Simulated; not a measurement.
# CH5Cl2NOSi: molecular dynamics

Aim: follow the molecule's vibrations and see whether its bonds hold. The start is relaxed first. Runs: 40 steps of 2.5 fs at constant energy, with velocities drawn for 1500 K; 150 steps of 1 fs under a Langevin thermostat at 300 K. SMILES of the start: CO[Si](N)(Cl)Cl.

Program: an electronic-structure code. Level of theory: RKS LDA/6-31G. These are calculated values, not measurements.

## (1) The system as given

Bond lengths: Si1–N2 1.820 Å, N2–H3 1.060 Å, N2–H4 1.060 Å, Si1–O5 1.680 Å, O5–C6 1.420 Å, C6–H7 1.110 Å, C6–H8 1.110 Å, C6–H9 1.110 Å, Si1–Cl10 2.128 Å, Si1–Cl11 2.128 Å. Angles (14 of 16 angles, heavy atoms first): N2–Si1–O5 109.4°, N2–Si1–Cl10 109.5°, N2–Si1–Cl11 109.5°, O5–Si1–Cl10 109.5°, O5–Si1–Cl11 109.5°, Cl10–Si1–Cl11 109.5°, Si1–O5–C6 125.0°, Si1–N2–H3 120.0°, Si1–N2–H4 120.0°, O5–C6–H7 109.5°, O5–C6–H8 109.5°, O5–C6–H9 109.5°, H3–N2–H4 120.0°, H7–C6–H8 109.4°.

Structure file:

```xyz
11

Si    0.0000    0.0000    0.0000
N     0.0000    0.0000    1.8200
H    -0.8770   -0.2713    2.3500
H     0.8770    0.2713    2.3500
O     1.5842    0.0000   -0.5594
C     2.3503   -1.1632   -0.8360
H     1.7187   -1.9052   -1.3675
H     3.2179   -0.8926   -1.4733
H     2.7141   -1.6023    0.1163
Cl   -1.0032    1.7381   -0.7093
Cl   -1.0032   -1.7381   -0.7093
```

## (2) Relaxing the start

The input, input.yaml:

```yaml
crystal:
  periodic: [false, false, false]
  atoms:
    - { symbol: Si, position_ang: [0.0, 0.0, 0.0] }
    - { symbol: "N", position_ang: [0.0, 0.0, 1.82] }
    - { symbol: H, position_ang: [-0.877, -0.2713, 2.35] }
    - { symbol: H, position_ang: [0.877, 0.2713, 2.35] }
    - { symbol: O, position_ang: [1.5842, 0.0, -0.5594] }
    - { symbol: C, position_ang: [2.3503, -1.1632, -0.836] }
    - { symbol: H, position_ang: [1.7187, -1.9052, -1.3675] }
    - { symbol: H, position_ang: [3.2179, -0.8926, -1.4733] }
    - { symbol: H, position_ang: [2.7141, -1.6023, 0.1163] }
    - { symbol: Cl, position_ang: [-1.0032, 1.7381, -0.7093] }
    - { symbol: Cl, position_ang: [-1.0032, -1.7381, -0.7093] }
basis:
  gaussian: { orbitals: "6-31G" }
hamiltonian:
  xc: lda
relax:
  f_tol: 0.02
  max_steps: 40
```

On the command line:

```
$ dft run input.yaml --threads 1 --pin off --max-ram 2048MiB --backend cpu --events-out ev --progress --plain --runs-dir out
```

The program printed, shortened:

```text
Warning: RAYON_NUM_THREADS=1 ignored (pool sized by the plan → 1); use --threads N
[...]
Functional definition: SPW92
[...]
991 factors; integrals over basis functions are off by at most 1.7e-4 eV
[...]
mean field -37427.41961939 eV, -1375.4323017963 hartree, gradient 1.3e-5 eV, S^2 0.000000; 0 other end points of the search recorded, 0 dependent functions left out
[...]
reference -37427.41965084 eV, -1375.4323029522 hartree; 37, 37 occupied and 39, 39 virtual orbitals, 991 factors
relax step   1: F+E_penalty+E_count = -37427.41961939 eV  Δ(F+E_penalty+E_count) = +0.000e0 eV  max|allowed force component| = 2.840e0 eV/Å  Δτ_max = 0.0000 Å  (28 SCF iters, accepted)
[...]
relax step   4: F+E_penalty+E_count = -37427.67651703 eV  Δ(F+E_penalty+E_count) = -4.420e-3 eV  max|allowed force component| = 7.753e-2 eV/Å  Δτ_max = 0.0335 Å  (28 SCF iters, accepted)
[...]
relax step   7: F+E_penalty+E_count = -37427.69156801 eV  Δ(F+E_penalty+E_count) = -8.398e-3 eV  max|allowed force component| = 5.828e-2 eV/Å  Δτ_max = 0.1247 Å  (26 SCF iters, accepted)
[...]
relax step  10: F+E_penalty+E_count = -37427.70435815 eV  Δ(F+E_penalty+E_count) = -4.908e-3 eV  max|allowed force component| = 1.454e-1 eV/Å  Δτ_max = 0.0978 Å  (27 SCF iters, accepted)
[...]
relax step  13: F+E_penalty+E_count = -37427.70979434 eV  Δ(F+E_penalty+E_count) = -1.044e-3 eV  max|allowed force component| = 8.961e-2 eV/Å  Δτ_max = 0.0298 Å  (27 SCF iters, accepted)
[...]
relax step  15: F+E_penalty+E_count = -37427.71085847 eV  Δ(F+E_penalty+E_count) = -1.183e-4 eV  max|allowed force component| = 7.809e-3 eV/Å  Δτ_max = 0.0090 Å  (24 SCF iters, accepted)
991 factors; integrals over basis functions are off by at most 1.6e-4 eV
[...]
mean field -37427.71085847 eV, -1375.4430046352 hartree, gradient 9.2e-6 eV, S^2 0.000000; 1 other end points of the search recorded, 0 dependent functions left out
[...]
reference -37427.71088978 eV, -1375.4430057857 hartree; 37, 37 occupied and 39, 39 virtual orbitals, 991 factors
Total energy: -37427.71088978 eV, -1375.4430057857 hartree
Atom 0 at    -0.028508     0.038457    -0.014514 Å, force     0.001729    -0.002021    -0.004497 eV/Å
Atom 1 at     0.122992    -0.113344     1.695995 Å, force     0.004236    -0.000387     0.007809 eV/Å
Atom 2 at    -0.437399    -0.785802     2.219024 Å, force     0.000437     0.002923    -0.007750 eV/Å
Atom 3 at     0.678893     0.534442     2.253872 Å, force    -0.001468    -0.001085    -0.004386 eV/Å
Atom 4 at     1.439971    -0.019973    -0.868220 Å, force    -0.002868    -0.007610     0.003003 eV/Å
Atom 5 at     2.319940    -1.164480    -0.776562 Å, force    -0.001773     0.004162     0.001693 eV/Å
Atom 6 at     1.876251    -2.039196    -1.290496 Å, force     0.000816     0.004155     0.001092 eV/Å
Atom 7 at     3.257100    -0.881606    -1.280230 Å, force     0.000632     0.001194     0.001581 eV/Å
Atom 8 at     2.528723    -1.429017     0.279070 Å, force    -0.001655    -0.000381    -0.002502 eV/Å
Atom 9 at    -0.858265     1.899365    -0.666166 Å, force     0.001701    -0.003992     0.001841 eV/Å
Atom 10 at    -1.320898    -1.602145    -0.570274 Å, force    -0.001787     0.003042     0.002116 eV/Å
Dipole moment:     0.523597    -0.342509     0.732422 e Å
```

Wall time 63 s (1 thread of Arm Neoverse V2, shared host); peak memory 0.2 GiB.

The steps of the relaxation:

| step | energy from step 1 (eV) | largest force component (eV/Å) |
| --- | --- | --- |
| 1 | 0.0000 | 2.8400 |
| 2 | -0.2043 | 1.2554 |
| 3 | -0.2525 | 0.3003 |
| 4 | -0.2569 | 0.0775 |
| 5 | -0.2608 | 0.1232 |
| 6 | -0.2636 | 0.0606 |
| 7 | -0.2719 | 0.0583 |
| 8x | -0.2575 | 0.8449 |
| 9 | -0.2798 | 0.0667 |
| 10 | -0.2847 | 0.1454 |
| 11 | -0.2856 | 0.2639 |
| 12 | -0.2891 | 0.1150 |
| 13 | -0.2902 | 0.0896 |
| 14 | -0.2911 | 0.0205 |
| 15 | -0.2912 | 0.0078 |

Step 1 is the start. 1 step was tried and not accepted (8; marked x where the table lists them).

After: Bond lengths: Si1–N2 1.724 Å, N2–H3 1.020 Å, N2–H4 1.020 Å, Si1–O5 1.700 Å, O5–C6 1.447 Å, C6–H7 1.107 Å, C6–H8 1.101 Å, C6–H9 1.108 Å, Si1–Cl10 2.139 Å, Si1–Cl11 2.161 Å. Angles (14 of 16 angles, heavy atoms first): N2–Si1–O5 114.8°, N2–Si1–Cl10 114.4°, N2–Si1–Cl11 103.9°, O5–Si1–Cl10 102.2°, O5–Si1–Cl11 111.2°, Cl10–Si1–Cl11 110.5°, Si1–O5–C6 121.4°, Si1–N2–H3 121.2°, Si1–N2–H4 122.3°, O5–C6–H7 110.6°, O5–C6–H8 106.6°, O5–C6–H9 111.3°, H3–N2–H4 116.0°, H7–C6–H8 109.4°.

## (3) Run 1

40 steps of 2.5 fs at constant energy, with velocities drawn for 1500 K, from the relaxed start.

The input, input.yaml:

```yaml
crystal:
  periodic: [false, false, false]
  atoms:
    - { symbol: Si, position_ang: [-0.028508, 0.038457, -0.014514] }
    - { symbol: "N", position_ang: [0.122992, -0.113344, 1.695995] }
    - { symbol: H, position_ang: [-0.437399, -0.785802, 2.219024] }
    - { symbol: H, position_ang: [0.678893, 0.534442, 2.253872] }
    - { symbol: O, position_ang: [1.439971, -0.019973, -0.86822] }
    - { symbol: C, position_ang: [2.31994, -1.16448, -0.776562] }
    - { symbol: H, position_ang: [1.876251, -2.039196, -1.290496] }
    - { symbol: H, position_ang: [3.2571, -0.881606, -1.28023] }
    - { symbol: H, position_ang: [2.528723, -1.429017, 0.27907] }
    - { symbol: Cl, position_ang: [-0.858265, 1.899365, -0.666166] }
    - { symbol: Cl, position_ang: [-1.320898, -1.602145, -0.570274] }
basis:
  gaussian: { orbitals: "6-31G" }
hamiltonian:
  xc: lda
md:
  timestep: 2.5
  n_steps: 40
  ensemble: nve
  temperature: 1500.0
  initial_velocities: maxwell_boltzmann
  seed: 747588
```

On the command line:

```
$ dft run input.yaml --threads 1 --pin off --max-ram 2048MiB --backend cpu --events-out ev --progress --plain --runs-dir out
```

The program printed, shortened:

```text
Warning: RAYON_NUM_THREADS=1 ignored (pool sized by the plan → 1); use --threads N
[...]
[... 1 set-up line as earlier in the session ...]
[...]
991 factors; integrals over basis functions are off by at most 1.6e-4 eV
[...]
mean field -37427.71081874 eV, -1375.4430031750 hartree, gradient 8.4e-6 eV, S^2 0.000000; 0 other end points of the search recorded, 0 dependent functions left out
[...]
reference -37427.71085041 eV, -1375.4430043391 hartree; 37, 37 occupied and 39, 39 virtual orbitals, 991 factors
md step     0: t =     0.00 fs  T =  1500.0 K  F+E_penalty+E_count = -37427.71081874 eV  E_kin = 1.745010 eV  conserved = -37425.96580875 eV  (27 SCF iters)
[...]
md step    10: t =    25.00 fs  T =   681.4 K  F+E_penalty+E_count = -37425.80971673 eV  E_kin = 0.792666 eV  conserved = -37425.01705042 eV  (29 SCF iters)
[...]
Atom 1 at    -1.150912    -1.166040     0.922493 Å, force     0.762083     0.224570    -2.023720 eV/Å
Atom 2 at    -5.908095     2.503050     5.397731 Å, force     0.000005    -0.000061    -0.000120 eV/Å
Atom 3 at    37.479129    26.777681    24.347850 Å, force    -0.000001     0.000002    -0.000001 eV/Å
Atom 4 at     1.347172    -0.011504    -0.750926 Å, force     2.734412    -0.876493    -1.542552 eV/Å
Atom 5 at     2.208979    -1.159225    -0.887065 Å, force     3.309930    -0.457789    -0.739779 eV/Å
Atom 6 at     2.992051    -1.153755    -0.074690 Å, force    -1.284684    -0.430541     0.743172 eV/Å
Atom 7 at     1.687003    -2.197733    -1.015524 Å, force     0.738560     1.857269     0.052960 eV/Å
Atom 8 at     3.113432    -0.914258    -1.644277 Å, force    -2.712160    -0.477600     0.113923 eV/Å
Atom 9 at    -0.869767     2.062816    -0.693263 Å, force     0.744289    -1.310978     0.705506 eV/Å
Atom 10 at    -1.612739    -2.193061    -1.011360 Å, force     0.821489     1.171887     1.688754 eV/Å
Dipole moment:     0.869401    -0.274257    -0.071173 e Å
```

Run time: 2.4 min. Hardware: 1 thread of Arm Neoverse V2, shared host; peak memory 0.13 GiB.

## (4) The trajectory

One step in 3; energies are changes from step 0:

| time (fs) | T (K) | potential energy change (meV/atom) | total energy change (meV/atom) |
| --- | --- | --- | --- |
| 0.0 | 1500 | 0.0 | 0.00 |
| 7.5 | 841 | 83.2 | 13.48 |
| 15.0 | 867 | 84.4 | 17.38 |
| 22.5 | 1030 | 91.9 | 42.20 |
| 30.0 | 661 | 243.7 | 154.95 |
| 37.5 | 31399 | 731.0 | 3893.08 |
| 45.0 | 30394 | 921.3 | 3977.06 |
| 52.5 | 32354 | 1026.7 | 4289.76 |
| 60.0 | 29834 | 1269.3 | 4265.85 |
| 67.5 | 29014 | 1388.3 | 4298.08 |
| 75.0 | 29749 | 1320.5 | 4308.03 |
| 82.5 | 29786 | 1300.4 | 4291.84 |
| 90.0 | 29392 | 1315.3 | 4265.03 |
| 97.5 | 29372 | 1315.0 | 4262.70 |
| 100.0 | 29284 | 1322.5 | 4260.84 |

time (fs), T (K) and a bar:
```
      0.0       1500 #
      5.0        896 
      7.5        841 
     12.5        956 
     17.5        888 
     22.5       1030 
     25.0        681 
     30.0        661 
     35.0       6551 ######
     40.0      30711 ############################
     42.5      29597 ###########################
     47.5      30550 ############################
     52.5      32354 ##############################
     57.5      30012 ############################
     60.0      29834 ############################
     65.0      29282 ###########################
     70.0      29581 ###########################
     75.0      29749 ############################
     77.5      29508 ###########################
     82.5      29786 ############################
     87.5      29252 ###########################
     92.5      29660 ###########################
     95.0      29709 ###########################
    100.0      29284 ###########################
```

Bonds that form or break, judged by distance (formed within 1.15 times the sum of covalent radii and held on average over 10 fs, broken when stretched by half; pairs already stretched at the start don't count as bonds):

| time (fs) | bond | event |
| --- | --- | --- |
| 37.5 | N2–H4 | breaks |
| 52.5 | N2–H3 | breaks |
| 67.5 | N2–Cl11 | forms |

Reading of run 1. The temperature runs away to 32354 K: the integration has become unstable, and nothing after that is physical.

(Continued in part 2 of 2.)
